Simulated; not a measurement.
# TbSi2: the cost of one run

Program: an electronic-structure code. Level of theory: DFT PBE, scalar-relativistic, plane waves, PAW; 4f electrons in the core of a trivalent norm-conserving potential. These are calculated values, not measurements.

**1. The system as given**

Symmetry: I4/mmm, No. 139, tetragonal system. Conventional cell: a = 4.091 Å, b = 4.091 Å, c = 5.467 Å, α = 90.00°, β = 90.00°, γ = 90.00°. Tb (site symmetry 4/mmm) is surrounded by 8 Si at 2.46 Å. Si (site symmetry -4m2) has 4 Tb at 2.46 Å and 2 Si at 2.73 Å as nearest neighbours.

Structure file:

```
Tb Si
1.0
    -2.04543    2.04543    2.73343
     2.04543   -2.04543    2.73343
     2.04543    2.04543   -2.73343
Tb Si
1 2
Direct
  0.00000 0.00000 0.00000
  0.75000 0.25000 0.50000
  0.25000 0.75000 0.50000
```

A structure generator made this guess: species swapped into a database cell of TiH2 (I4/mmm, No. 139), with Tb on the Ti sites and Si on the H sites. Its size is a rough estimate.

**2. A first look at the guess**

The input, input.yaml:

```yaml
crystal:
  lattice:
    - [-2.04543036, 2.04543036, 2.73343299]
    - [2.04543036, -2.04543036, 2.73343299]
    - [2.04543036, 2.04543036, -2.73343299]
  atoms:
    - { symbol: Tb, position: [0.0, 0.0, 0.0] }
    - { symbol: Si, position: [0.75, 0.25, 0.5] }
    - { symbol: Si, position: [0.25, 0.75, 0.5] }
basis:
  ecutwfc: 690
kpoints:
  mp_grid: { grid: [6, 6, 6] }
hamiltonian:
  xc: pbe
  pseudopotentials:
    kind: paw
    paw: { Tb: "pseudopotentials/pbe/nc/lanthanide_3plus/Tb.nc.paw" }
scf:
  occupations: { method: gaussian, width: 0.1 }
  lower_state_search: "off"
output:
  forces: true
  stress: true
  eigenvalues: true
```

The run is started by

```console
dft run input.yaml --threads 1 --pin off --max-ram 2560MiB --backend cpu --events-out ev --progress --plain --runs-dir out
```

What time and memory should one allow on 1 thread of Arm Neoverse V2, shared host?

About 2.1 s, with a peak of 0.31 GiB.
